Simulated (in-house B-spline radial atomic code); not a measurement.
**Fe¹⁴⁺: excited configurations**

How much energy does it take to promote electrons of Fe¹⁴⁺ to other shells? Each configuration is solved by itself and compared with the reference.

The numbers are computed with in-house B-spline radial atomic code version 1 (Dirac-Hartree-Fock, average of configuration, Fermi nucleus, basis-set limit), except any that are marked as measured or tabulated.

### 1 The atom as given

```
element       : iron (Z = 26)
charge        : +14
electrons     : 12
configuration : [Ne] 3s2
Hamiltonian   : Dirac-Coulomb
nucleus       : Fermi, rms radius 3.738 fm
```

Outer shells as boxes (Hund's rule):

[Ne] 3s2
```
[Ne] core
3s [↑↓]
```

Input settings:

```ini
Z = 26
electrons = 12.0
configuration = [Ne] 3s2
hamiltonian = dirac
method = hf
spin_polarised = False
nucleus = fermi
rms_radius = 3.7377
mass_number = 56
atomic_mass = 55.934935537
speed_of_light = 137.035999084
```

From the earlier run of the reference: total energy -1183.042375 hartree. Levels, eight at most:

```csv
orbital,occupation,energy (eV),<r> (bohr)
1s1/2,2,-7628.02,0.05838
2s1/2,2,-1310.90,0.2615
2p1/2,2,-1186.62,0.2297
2p3/2,4,-1173.63,0.2325
3s1/2,2,-453.25,0.6855
```

### 2 Run with [He] 2s2 2p5 3s2 6d1

The settings differ from step 1 so:

```diff
@@ -2,3 +2,3 @@
 electrons = 12.0
-configuration = [Ne] 3s2
+configuration = [He] 2s2 2p5 3s2 6d1
 hamiltonian = dirac
```

The program writes no log. Results of the run, from its result record (rounded, main fields):

```text
status: converged
iterations: 8
energy [hartree]: {"total": -1143.19172656, "kinetic": 1161.31824498, "nuclear": -2506.06151187, "coulomb": 238.867192043, "exact_exchange": -37.3156517181}
breit [hartree]: {"gaunt": 0.4538955, "retardation": -0.03572037, "frequency_dependence": -0.000952738}
qed [hartree]: {"self_energy": 0.3446298, "uehling": -0.02916983, "wichmann_kroll": 0.0001780445}
recoil [hartree]: 0.009279765
total_with_corrections [hartree]: -1142.44958635
orbitals [hartree, bohr; first row names the columns]:
  - ["name", "occ", "eps", "<r>"]
  - ["1s1/2", 2.0, -284.50315, 0.058315]
  - ["2s1/2", 2.0, -50.795821, 0.25824]
  - ["2p1/2", 1.6667, -46.710509, 0.2254]
  - ["2p3/2", 3.3333, -46.217816, 0.22812]
  - ["3s1/2", 2.0, -17.927522, 0.66447]
  - ["6d3/2", 0.4, -3.2781113, 3.2334]
  - ["6d5/2", 0.6, -3.2761922, 3.2355]
sum_r [bohr^k]: {"-1": 96.38714, "1": 6.332796, "2": 13.28824}
energy_minus_base [hartree]: 39.8506484
energy_minus_base_with_corrections [hartree]: 39.8244222
```

Wall time 0.84 s (1 thread, shared host).

energy_minus_base is the energy less that of the reference run.

### 3 Run with [He] 2s1 2p6 3s2 7f1

The settings differ from step 2 so:

```diff
@@ -2,3 +2,3 @@
 electrons = 12.0
-configuration = [He] 2s2 2p5 3s2 6d1
+configuration = [He] 2s1 2p6 3s2 7f1
 hamiltonian = dirac
```

From the record:

```text
status: converged
iterations: 8
energy [hartree]: {"total": -1137.31245592, "kinetic": 1154.57247505, "nuclear": -2495.53790324, "coulomb": 240.505648656, "exact_exchange": -36.8526763898}
breit [hartree]: {"gaunt": 0.4635274, "retardation": -0.03904687, "frequency_dependence": -0.001188761}
qed [hartree]: {"self_energy": 0.3287181, "uehling": -0.02786846, "wichmann_kroll": 0.0001701312}
recoil [hartree]: 0.008866046
total_with_corrections [hartree]: -1136.57927832
orbitals [hartree, bohr; first row names the columns]:
  - ["name", "occ", "eps", "<r>"]
  - ["1s1/2", 2.0, -284.08535, 0.058385]
  - ["2s1/2", 1.0, -51.093114, 0.26053]
  - ["2p1/2", 2.0, -46.354737, 0.22621]
  - ["2p3/2", 4.0, -45.861528, 0.22897]
  - ["3s1/2", 2.0, -17.957697, 0.66463]
  - ["7f5/2", 0.42857, -2.3249231, 4.4358]
  - ["7f7/2", 0.57143, -2.324532, 4.4367]
sum_r [bohr^k]: {"-1": 95.98238, "1": 7.511143, "2": 23.71588}
energy_minus_base [hartree]: 45.7299191
energy_minus_base_with_corrections [hartree]: 45.6947302
```

Wall time 0.86 s (1 thread, shared host).

### 4 Run with [He] 2s1 2p6 3s2 3d1

The settings differ from step 3 so:

```diff
@@ -2,3 +2,3 @@
 electrons = 12.0
-configuration = [He] 2s1 2p6 3s2 7f1
+configuration = [He] 2s1 2p6 3s2 3d1
 hamiltonian = dirac
```

From the record:

```text
status: converged
iterations: 8
energy [hartree]: {"total": -1149.00244115, "kinetic": 1166.24797796, "nuclear": -2534.28553369, "coulomb": 256.20656799, "exact_exchange": -37.1714534084}
breit [hartree]: {"gaunt": 0.4653397, "retardation": -0.0395708, "frequency_dependence": -0.00118691}
qed [hartree]: {"self_energy": 0.3284072, "uehling": -0.02784408, "wichmann_kroll": 0.0001699827}
recoil [hartree]: 0.008867285
total_with_corrections [hartree]: -1148.2682588
orbitals [hartree, bohr; first row names the columns]:
  - ["name", "occ", "eps", "<r>"]
  - ["1s1/2", 2.0, -282.56972, 0.058384]
  - ["2s1/2", 1.0, -49.626162, 0.26109]
  - ["2p1/2", 2.0, -44.878198, 0.22681]
  - ["2p3/2", 4.0, -44.386588, 0.2296]
  - ["3s1/2", 2.0, -16.93476, 0.67509]
  - ["3d3/2", 0.4, -14.038741, 0.60607]
  - ["3d5/2", 0.6, -14.02328, 0.60713]
sum_r [bohr^k]: {"-1": 97.47267, "1": 3.706758, "2": 1.934871}
energy_minus_base [hartree]: 34.0399339
energy_minus_base_with_corrections [hartree]: 34.0057497
```

It took 0.47 s on 1 thread, shared host.

Radial density 4πr²n(r) and radial functions P(r) = rR(r):

```csv
r (bohr),4πr²n,2s1/2,3d5/2
0.00358,1.695,0.2775,0.0000
0.00504,3.076,0.3733,0.0000
0.00709,5.407,0.4935,0.0001
0.00998,9.111,0.6373,0.0003
0.0140,14.39,0.7928,0.0008
0.0198,21.11,0.9390,0.0021
0.0278,27.39,1.0189,0.0053
0.0391,30.61,0.9558,0.0135
0.0551,28.74,0.6485,0.0332
0.0775,24.38,0.0331,0.0774
0.109,24.28,-0.8329,0.1699
0.154,29.46,-1.6839,0.3462
0.216,28.91,-2.0632,0.6241
0.304,17.33,-1.7351,0.9829
0.428,7.784,-0.9582,1.2804
0.602,6.035,-0.3193,1.2820
0.848,3.147,-0.0609,0.8863
1.19,0.4878,-0.0087,0.3678
1.68,0.01374,-0.0010,0.0714
2.36,4.619e-05,0.0000,0.0050
```

Clear maxima of the radial density (full grid of the record): 0.039, 0.18 bohr.

X-ray form factor of the spherical density:

```csv
sinθ/λ (1/Å),f (electrons)
0,12.000
0.1,11.859
0.2,11.458
0.3,10.855
0.4,10.128
0.6,8.602
0.8,7.290
1,6.271
1.4,4.753
1.8,3.549
2.5,2.159
4,1.207
6,0.790
```

### 5 Configuration [Ne] 3s1 7s1

The settings differ from step 4 so:

```diff
@@ -2,3 +2,3 @@
 electrons = 12.0
-configuration = [He] 2s1 2p6 3s2 3d1
+configuration = [Ne] 3s1 7s1
 hamiltonian = dirac
```

From the record:

```text
status: converged
iterations: 11
energy [hartree]: {"total": -1168.96345978, "kinetic": 1187.07781068, "nuclear": -2574.53568806, "coulomb": 259.478801436, "exact_exchange": -40.984383828}
breit [hartree]: {"gaunt": 0.4812461, "retardation": -0.03956698, "frequency_dependence": -0.001128406}
qed [hartree]: {"self_energy": 0.3403992, "uehling": -0.02881403, "wichmann_kroll": 0.0001758865}
recoil [hartree]: 0.009244641
total_with_corrections [hartree]: -1168.20190338
orbitals [hartree, bohr; first row names the columns]:
  - ["name", "occ", "eps", "<r>"]
  - ["1s1/2", 2.0, -281.80288, 0.058378]
  - ["2s1/2", 2.0, -49.445078, 0.26155]
  - ["2p1/2", 2.0, -44.940232, 0.22919]
  - ["2p3/2", 4.0, -44.46064, 0.232]
  - ["3s1/2", 1.0, -17.655571, 0.67808]
  - ["7s1/2", 1.0, -2.5945399, 4.3773]
sum_r [bohr^k]: {"-1": 99.02076, "1": 7.081562, "2": 22.4702}
energy_minus_base [hartree]: 14.0789152
energy_minus_base_with_corrections [hartree]: 14.0721052
```

Wall time 0.71 s (1 thread, shared host).

### 6 Run with [He] 2s1 2p6 3s2 5f1

The settings differ from step 5 so:

```diff
@@ -2,3 +2,3 @@
 electrons = 12.0
-configuration = [Ne] 3s1 7s1
+configuration = [He] 2s1 2p6 3s2 5f1
 hamiltonian = dirac
```

From the record:

```text
status: converged
iterations: 8
energy [hartree]: {"total": -1139.56242367, "kinetic": 1156.8222353, "nuclear": -2503.31143547, "coulomb": 243.788100491, "exact_exchange": -36.8613239968}
breit [hartree]: {"gaunt": 0.4635196, "retardation": -0.03904955, "frequency_dependence": -0.00118872}
qed [hartree]: {"self_energy": 0.3286974, "uehling": -0.02786685, "wichmann_kroll": 0.0001701215}
recoil [hartree]: 0.008888298
total_with_corrections [hartree]: -1138.82925336
orbitals [hartree, bohr; first row names the columns]:
  - ["name", "occ", "eps", "<r>"]
  - ["1s1/2", 2.0, -283.78503, 0.058385]
  - ["2s1/2", 1.0, -50.791745, 0.26054]
  - ["2p1/2", 2.0, -46.053591, 0.22621]
  - ["2p3/2", 4.0, -45.560388, 0.22897]
  - ["3s1/2", 2.0, -17.67516, 0.66542]
  - ["5f5/2", 0.42857, -4.5754068, 2.0536]
  - ["5f7/2", 0.57143, -4.5743397, 2.0543]
sum_r [bohr^k]: {"-1": 96.28136, "1": 5.130466, "2": 6.270543}
energy_minus_base [hartree]: 43.4799513
energy_minus_base_with_corrections [hartree]: 43.4447552
```

It took 0.8 s on 1 thread, shared host.

### 7 The excitation energies

| net move | configuration | energy above the reference (eV) | with Breit, QED, recoil (eV) | largest <r> (bohr) |
| --- | --- | --- | --- | --- |
| 3s → 7s | [Ne] 3s1 7s1 | 383.11 | 382.92 | 4.38 |
| 2s → 3d | [He] 2s1 2p6 3s2 3d1 | 926.27 | 925.34 | 0.675 |
| 2p → 6d | [He] 2s2 2p5 3s2 6d1 | 1084.39 | 1083.68 | 3.24 |
| 2s → 5f | [He] 2s1 2p6 3s2 5f1 | 1183.15 | 1182.19 | 2.05 |
| 2s → 7f | [He] 2s1 2p6 3s2 7f1 | 1244.37 | 1243.42 | 4.44 |

Quantum defects of the promoted electron, δ = n − ζ/√(−2ε) with ζ = 15 and ε its orbital energy in hartree:

| promotion | δ |
| --- | --- |
| 3s → 7s | 0.415 |
| 2p → 6d | 0.141 |
| 2s → 5f | 0.041 |
| 2s → 7f | 0.043 |

**Reading.** The lowest of them is 3s → 7s at 383.11 eV and the highest 2s → 7f at 1244.37 eV. Koopmans' estimate of the ionisation threshold is 453.25 eV; 4 configurations exceed it by over 2 % and could autoionise. Two partly filled shells share a symmetry and can mix in the average, which may lower the energy, for: 3s → 7s. These are averages over configurations, without correlation, not spectroscopic levels.
